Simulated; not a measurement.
# C4H10AlNO: molecular dynamics

Purpose: to follow the molecule's vibrations and see whether its bonds hold. The start is relaxed first. Runs: 40 steps of 2 fs at constant energy, with velocities drawn for 3000 K; 93 steps of 0.5 fs under a Langevin thermostat at 700 K; 136 steps of 0.25 fs under a Langevin thermostat at 2000 K. SMILES of the start: C=CN(C)[CH2][AlH][OH].

Program: an electronic-structure code. Level of theory: UKS B3LYP/STO-3G. These are calculated values, not measurements.

### Step 1. The system as given

Bond lengths (14 of 16 bonds, heavy atoms first): C1–C2 1.397 Å, C2–N3 1.471 Å, N3–C4 1.438 Å, N3–C5 1.445 Å, C5–Al6 2.016 Å, Al6–O7 1.821 Å, C1–H8 1.028 Å, C1–H9 1.097 Å, C2–H10 1.097 Å, C4–H11 1.037 Å, C4–H12 1.149 Å, C4–H13 1.205 Å, C5–H14 1.110 Å, C5–H15 1.093 Å. Angles (14 of 25 angles, heavy atoms first): C1–C2–N3 123.6°, C2–N3–C4 118.7°, C2–N3–C5 118.6°, C4–N3–C5 122.7°, N3–C5–Al6 109.6°, C5–Al6–O7 120.0°, C1–C2–H10 116.8°, N3–C2–H10 119.6°, C2–C1–H8 120.3°, C2–C1–H9 116.1°, N3–C4–H11 116.3°, N3–C4–H12 108.2°, N3–C4–H13 107.2°, N3–C5–H14 111.9°.

Its coordinates follow in the input file.

### Step 2. Relaxing the start

File input.yaml:

```yaml
crystal:
  periodic: [false, false, false]
  atoms:
    - { symbol: C, position_ang: [1.969, -1.0382, 1.3455] }
    - { symbol: C, position_ang: [1.2446, -0.0327, 0.7008] }
    - { symbol: "N", position_ang: [0.3406, -0.2798, -0.4327] }
    - { symbol: C, position_ang: [0.1501, -1.6324, -0.8824] }
    - { symbol: C, position_ang: [-0.2835, 0.8524, -1.0789] }
    - { symbol: Al, position_ang: [-1.9781, 1.3386, -0.102] }
    - { symbol: O, position_ang: [-2.1408, 2.9768, 0.6773] }
    - { symbol: H, position_ang: [1.8908, -2.0146, 1.0348] }
    - { symbol: H, position_ang: [2.5667, -0.7231, 2.2095] }
    - { symbol: H, position_ang: [1.3779, 0.9895, 1.0748] }
    - { symbol: H, position_ang: [0.9934, -2.124, -1.2327] }
    - { symbol: H, position_ang: [-0.3252, -2.2319, -0.0252] }
    - { symbol: H, position_ang: [-0.7195, -1.6118, -1.717] }
    - { symbol: H, position_ang: [0.3615, 1.7556, -1.0469] }
    - { symbol: H, position_ang: [-0.5353, 0.6117, -2.1145] }
    - { symbol: H, position_ang: [-3.1375, 0.274, 0.0429] }
    - { symbol: H, position_ang: [-1.7939, 2.8894, 1.5872] }
magnetization:
  spin_polarized: true
basis:
  gaussian: { orbitals: STO-3G }
hamiltonian:
  xc: b3lyp
relax:
  f_tol: 0.02
  max_steps: 40
```

On the command line:

```console
$ dft run input.yaml --threads 1 --pin off --max-ram 2048MiB --backend cpu --events-out ev --progress --plain --runs-dir out
```

The log of the run (excerpt; [...] marks lines left out):

```text
Warning: RAYON_NUM_THREADS=1 ignored (pool sized by the plan → 1); use --threads N
[...]
Functional definition: B3LYP
[...]
725 factors; integrals over basis functions are off by at most 1.4e-5 eV
[...]
mean field -14264.24200617 eV, -524.2012250764 hartree, gradient 3.5e-5 eV, S^2 0.000000; 0 other end points of the search recorded, 0 dependent functions left out
[...]
reference -14264.24224866 eV, -524.2012339877 hartree; 31, 31 occupied and 18, 18 virtual orbitals, 725 factors
relax step   1: F+E_penalty+E_count = -14264.24200617 eV  Δ(F+E_penalty+E_count) = +0.000e0 eV  max|allowed force component| = 6.861e0 eV/Å  Δτ_max = 0.0000 Å  (28 SCF iters, accepted)
[...]
relax step   3: F+E_penalty+E_count = -14265.40235946 eV  Δ(F+E_penalty+E_count) = -8.184e-2 eV  max|allowed force component| = 1.204e0 eV/Å  Δτ_max = 0.1655 Å  (29 SCF iters, accepted)
[...]
relax step   5: F+E_penalty+E_count = -14265.63671107 eV  Δ(F+E_penalty+E_count) = -1.757e-1 eV  max|allowed force component| = 1.230e0 eV/Å  Δτ_max = 0.1998 Å  (28 SCF iters, accepted)
[...]
relax step   7: F+E_penalty+E_count = -14265.83661066 eV  Δ(F+E_penalty+E_count) = -8.918e-2 eV  max|allowed force component| = 6.239e-1 eV/Å  Δτ_max = 0.1999 Å  (29 SCF iters, accepted)
[...]
relax step   9: F+E_penalty+E_count = -14265.90268154 eV  Δ(F+E_penalty+E_count) = -4.084e-2 eV  max|allowed force component| = 5.032e-1 eV/Å  Δτ_max = 0.0910 Å  (30 SCF iters, accepted)
[...]
relax step  10: F+E_penalty+E_count = -14265.91347153 eV  Δ(F+E_penalty+E_count) = -1.079e-2 eV  max|allowed force component| = 4.279e-1 eV/Å  Δτ_max = 0.0678 Å  (30 SCF iters, accepted)
```

### Step 3. More of the same log: start relaxed

The log, continued:

```text
these checks for a lower state are left out or cut short: starts, cluster_reference, orbital_swaps, neighbouring_geometries, increment
726 factors; integrals over basis functions are off by at most 3.1e-5 eV
mean field -14265.92006323 eV, -524.2628925358 hartree, gradient 1.1e-5 eV, S^2 0.000000; 0 other end points of the search recorded, 0 dependent functions left out
the calculation of the forces begins
reference -14265.92030590 eV, -524.2629014536 hartree; 31, 31 occupied and 18, 18 virtual orbitals, 726 factors
relax step  11: F+E_penalty+E_count = -14265.92006323 eV  Δ(F+E_penalty+E_count) = -6.592e-3 eV  max|allowed force component| = 3.362e-1 eV/Å  Δτ_max = 0.0952 Å  (29 SCF iters, accepted)
these checks for a lower state are left out or cut short: starts, cluster_reference, orbital_swaps, neighbouring_geometries, increment
726 factors; integrals over basis functions are off by at most 3.1e-5 eV
mean field -14265.92448346 eV, -524.2630549763 hartree, gradient 6.7e-6 eV, S^2 0.000000; 0 other end points of the search recorded, 0 dependent functions left out
the calculation of the forces begins
reference -14265.92472548 eV, -524.2630638702 hartree; 31, 31 occupied and 18, 18 virtual orbitals, 726 factors
relax step  12: F+E_penalty+E_count = -14265.92448346 eV  Δ(F+E_penalty+E_count) = -4.420e-3 eV  max|allowed force component| = 1.398e-1 eV/Å  Δτ_max = 0.0346 Å  (31 SCF iters, accepted)
these checks for a lower state are left out or cut short: starts, cluster_reference, orbital_swaps, neighbouring_geometries, increment
726 factors; integrals over basis functions are off by at most 3.0e-5 eV
mean field evaluation 96: about -14265.9247 eV, gradient 1.5e-1 eV
mean field -14265.92495625 eV, -524.2630723510 hartree, gradient 6.9e-6 eV, S^2 0.000000; 0 other end points of the search recorded, 0 dependent functions left out
the calculation of the forces begins
reference -14265.92519806 eV, -524.2630812372 hartree; 31, 31 occupied and 18, 18 virtual orbitals, 726 factors
relax step  13: F+E_penalty+E_count = -14265.92495625 eV  Δ(F+E_penalty+E_count) = -4.728e-4 eV  max|allowed force component| = 1.142e-1 eV/Å  Δτ_max = 0.0415 Å  (30 SCF iters, accepted)
these checks for a lower state are left out or cut short: starts, cluster_reference, orbital_swaps, neighbouring_geometries, increment
726 factors; integrals over basis functions are off by at most 3.0e-5 eV
mean field -14265.92597000 eV, -524.2631096056 hartree, gradient 6.6e-6 eV, S^2 0.000000; 0 other end points of the search recorded, 0 dependent functions left out
the calculation of the forces begins
reference -14265.92621157 eV, -524.2631184830 hartree; 31, 31 occupied and 18, 18 virtual orbitals, 726 factors
relax step  14: F+E_penalty+E_count = -14265.92597000 eV  Δ(F+E_penalty+E_count) = -1.014e-3 eV  max|allowed force component| = 4.944e-2 eV/Å  Δτ_max = 0.0303 Å  (31 SCF iters, accepted)
these checks for a lower state are left out or cut short: starts, cluster_reference, orbital_swaps, neighbouring_geometries, increment
726 factors; integrals over basis functions are off by at most 3.0e-5 eV
mean field -14265.92627653 eV, -524.2631208704 hartree, gradient 9.0e-6 eV, S^2 0.000000; 0 other end points of the search recorded, 0 dependent functions left out
the calculation of the forces begins
reference -14265.92651800 eV, -524.2631297443 hartree; 31, 31 occupied and 18, 18 virtual orbitals, 726 factors
relax step  15: F+E_penalty+E_count = -14265.92627653 eV  Δ(F+E_penalty+E_count) = -3.065e-4 eV  max|allowed force component| = 3.539e-2 eV/Å  Δτ_max = 0.0155 Å  (25 SCF iters, accepted)
these checks for a lower state are left out or cut short: starts, cluster_reference, orbital_swaps, neighbouring_geometries, increment
726 factors; integrals over basis functions are off by at most 3.0e-5 eV
mean field -14265.92634750 eV, -524.2631234786 hartree, gradient 6.2e-6 eV, S^2 0.000000; 0 other end points of the search recorded, 0 dependent functions left out
the calculation of the forces begins
reference -14265.92658895 eV, -524.2631323515 hartree; 31, 31 occupied and 18, 18 virtual orbitals, 726 factors
relax step  16: F+E_penalty+E_count = -14265.92634750 eV  Δ(F+E_penalty+E_count) = -7.097e-5 eV  max|allowed force component| = 1.516e-2 eV/Å  Δτ_max = 0.0113 Å  (25 SCF iters, accepted)
726 factors; integrals over basis functions are off by at most 3.0e-5 eV
mean field evaluation 128: about -14265.9253 eV, gradient 3.9e-1 eV
mean field -14265.92634750 eV, -524.2631234786 hartree, gradient 6.2e-6 eV, S^2 0.000000; 1 other end points of the search recorded, 0 dependent functions left out
the calculation of the forces begins
reference -14265.92658895 eV, -524.2631323515 hartree; 31, 31 occupied and 18, 18 virtual orbitals, 726 factors
Total energy: -14265.92658895 eV, -524.2631323515 hartree
Atom 0 at     1.841859    -0.989443     1.361106 Å, force     0.001766    -0.005569     0.003431 eV/Å
Atom 1 at     1.435906    -0.043923     0.491276 Å, force    -0.001000     0.003168    -0.005195 eV/Å
Atom 2 at     0.672358    -0.223993    -0.713591 Å, force     0.000257     0.000504    -0.003483 eV/Å
Atom 3 at     0.053506    -1.577221    -0.897862 Å, force     0.004493    -0.002505     0.002289 eV/Å
Atom 4 at    -0.262717     0.934225    -1.060666 Å, force     0.006801     0.002665     0.007617 eV/Å
Atom 5 at    -1.765379     1.195543     0.135960 Å, force    -0.013435     0.015163    -0.005424 eV/Å
Atom 6 at    -1.838663     2.741710     0.836239 Å, force     0.009447    -0.012263    -0.013603 eV/Å
Atom 7 at     1.550339    -2.038214     1.280560 Å, force    -0.000684     0.002823     0.002066 eV/Å
Atom 8 at     2.511553    -0.727003     2.182984 Å, force     0.000463     0.000804    -0.003750 eV/Å
Atom 9 at     1.752593     1.003152     0.621760 Å, force    -0.002780    -0.004445     0.002753 eV/Å
Atom 10 at     0.846360    -2.344225    -0.869391 Å, force    -0.001404    -0.000410    -0.000565 eV/Å
Atom 11 at    -0.703411    -1.828095    -0.124482 Å, force     0.000786     0.000364    -0.000415 eV/Å
Atom 12 at    -0.432106    -1.607076    -1.888207 Å, force    -0.000383     0.000415    -0.000878 eV/Å
Atom 13 at     0.378576     1.833898    -1.092919 Å, force    -0.001672    -0.001103     0.001127 eV/Å
Atom 14 at    -0.584857     0.754538    -2.103592 Å, force    -0.001890    -0.000405     0.002237 eV/Å
Atom 15 at    -2.807577     0.162446     0.447399 Å, force     0.006294    -0.000608     0.002917 eV/Å
Atom 16 at    -2.667538     2.753182     1.433926 Å, force    -0.007060     0.001403     0.008875 eV/Å
Dipole moment:    -0.548263     0.033680     0.005197 e Å
```

Wall time 2 min (1 thread of Arm Neoverse V1, shared host); peak memory 0.2 GiB.

Step by step:

```csv
step,energy from step 1 (eV),largest force component (eV/Å)
1,0.0000,6.8607
2,-1.0785,1.2772
3,-1.1604,1.2040
4,-1.2190,2.4972
5,-1.3947,1.2300
6,-1.5054,0.9521
7,-1.5946,0.6239
8,-1.6198,0.3497
9,-1.6607,0.5032
10,-1.6715,0.4279
11,-1.6781,0.3362
12,-1.6825,0.1398
13,-1.6830,0.1142
14,-1.6840,0.0494
15,-1.6843,0.0354
16,-1.6843,0.0152
```

Step 1 is the start.

After: Bond lengths (14 of 16 bonds, heavy atoms first): C1–C2 1.347 Å, C2–N3 1.438 Å, N3–C4 1.499 Å, N3–C5 1.528 Å, C5–Al6 1.939 Å, Al6–O7 1.699 Å, C1–H8 1.092 Å, C1–H9 1.092 Å, C2–H10 1.102 Å, C4–H11 1.104 Å, C4–H12 1.111 Å, C4–H13 1.103 Å, C5–H14 1.105 Å, C5–H15 1.106 Å. Angles (14 of 25 angles, heavy atoms first): C1–C2–N3 127.8°, C2–N3–C4 115.8°, C2–N3–C5 114.9°, C4–N3–C5 113.8°, N3–C5–Al6 115.9°, C5–Al6–O7 114.2°, C1–C2–H10 120.3°, N3–C2–H10 111.8°, C2–C1–H8 123.1°, C2–C1–H9 120.1°, N3–C4–H11 109.1°, N3–C4–H12 113.5°, N3–C4–H13 108.4°, N3–C5–H14 105.6°.

### Step 4. Run 1

40 steps of 2 fs at constant energy, with velocities drawn for 3000 K, from the relaxed start.

File input.yaml:

```yaml
crystal:
  periodic: [false, false, false]
  atoms:
    - { symbol: C, position_ang: [1.841859, -0.989443, 1.361106] }
    - { symbol: C, position_ang: [1.435906, -0.043923, 0.491276] }
    - { symbol: "N", position_ang: [0.672358, -0.223993, -0.713591] }
    - { symbol: C, position_ang: [0.053506, -1.577221, -0.897862] }
    - { symbol: C, position_ang: [-0.262717, 0.934225, -1.060666] }
    - { symbol: Al, position_ang: [-1.765379, 1.195543, 0.13596] }
    - { symbol: O, position_ang: [-1.838663, 2.74171, 0.836239] }
    - { symbol: H, position_ang: [1.550339, -2.038214, 1.28056] }
    - { symbol: H, position_ang: [2.511553, -0.727003, 2.182984] }
    - { symbol: H, position_ang: [1.752593, 1.003152, 0.62176] }
    - { symbol: H, position_ang: [0.84636, -2.344225, -0.869391] }
    - { symbol: H, position_ang: [-0.703411, -1.828095, -0.124482] }
    - { symbol: H, position_ang: [-0.432106, -1.607076, -1.888207] }
    - { symbol: H, position_ang: [0.378576, 1.833898, -1.092919] }
    - { symbol: H, position_ang: [-0.584857, 0.754538, -2.103592] }
    - { symbol: H, position_ang: [-2.807577, 0.162446, 0.447399] }
    - { symbol: H, position_ang: [-2.667538, 2.753182, 1.433926] }
magnetization:
  spin_polarized: true
basis:
  gaussian: { orbitals: STO-3G }
hamiltonian:
  xc: b3lyp
md:
  timestep: 2.0
  n_steps: 40
  ensemble: nve
  temperature: 3000.0
  initial_velocities: maxwell_boltzmann
  seed: 691205
```

On the command line:

```console
$ dft run input.yaml --threads 1 --pin off --max-ram 2048MiB --backend cpu --events-out ev --progress --plain --runs-dir out
```

The log of the run (excerpt; [...] marks lines left out):

```text
Warning: RAYON_NUM_THREADS=1 ignored (pool sized by the plan → 1); use --threads N
[...]
[... 1 set-up line as earlier in the session ...]
[...]
724 factors; integrals over basis functions are off by at most 2.4e-5 eV
[...]
mean field -14265.92635531 eV, -524.2631237656 hartree, gradient 1.7e-5 eV, S^2 0.000000; 0 other end points of the search recorded, 0 dependent functions left out
[...]
reference -14265.92659718 eV, -524.2631326540 hartree; 31, 31 occupied and 18, 18 virtual orbitals, 724 factors
[...]
Atom 12 at    -0.274158    -2.276906    -1.160656 Å, force     2.525743     2.038683     0.444899 eV/Å
Atom 13 at     0.360343     1.118633    -1.795648 Å, force     2.070610     1.985236    -0.568584 eV/Å
Atom 14 at    -0.818439    -0.018517    -1.959768 Å, force    -0.930988     2.420988     0.821446 eV/Å
Atom 15 at    -3.146093     0.722159    -0.189210 Å, force     0.178199    -0.101476     0.083654 eV/Å
Atom 16 at    -2.436177     3.262776     1.287293 Å, force     2.410365    -2.769989    -0.761766 eV/Å
Dipole moment:     0.042968     0.061369    -0.200444 e Å
```

Wall time 5.4 min (1 thread of Arm Neoverse V1, shared host); peak memory 0.22 GiB.

### Step 5. The trajectory

One step in 2; energies are changes from step 0:

```csv
time (fs),T (K),potential energy change (meV/atom),total energy change (meV/atom)
0.0,3000,0.0,0.00
4.0,1529,205.0,37.29
8.0,1341,265.6,76.35
12.0,1476,288.9,115.13
16.0,1842,240.8,108.65
20.0,4526,306.4,480.44
24.0,2294,572.8,492.22
28.0,2516,524.4,469.15
32.0,2078,579.1,473.97
36.0,2174,566.0,471.80
40.0,2312,539.4,460.93
44.0,1922,592.6,469.60
48.0,2531,531.8,478.29
52.0,2454,537.7,475.48
56.0,2560,516.3,466.17
60.0,2871,485.5,470.80
64.0,2243,563.8,477.44
68.0,2052,585.3,477.13
72.0,2224,572.3,483.78
76.0,2730,518.4,487.65
80.0,2452,545.0,482.52
```

time (fs), T (K) and a bar:
```
      0.0       3000 #################
      4.0       1529 ####
      6.0       1440 ###
     10.0       2166 #########
     14.0       1109 
     18.0       1512 ####
     20.0       4526 ##############################
     24.0       2294 ##########
     28.0       2516 ############
     32.0       2078 #########
     34.0       1819 ######
     38.0       2240 ##########
     42.0       2065 ########
     46.0       2213 ##########
     48.0       2531 ############
     52.0       2454 ############
     56.0       2560 #############
     60.0       2871 ###############
     62.0       2425 ############
     66.0       2112 #########
     70.0       2267 ##########
     74.0       2567 #############
     76.0       2730 ##############
     80.0       2452 ############
```

Bonds that form or break, judged by distance (formed within 1.15 times the sum of covalent radii and held on average over 12 fs, broken when stretched by half; pairs already stretched at the start don't count as bonds):

```csv
time (fs),bond,event
22.0,C1–H8,breaks
```

[end of part 1 of 3]
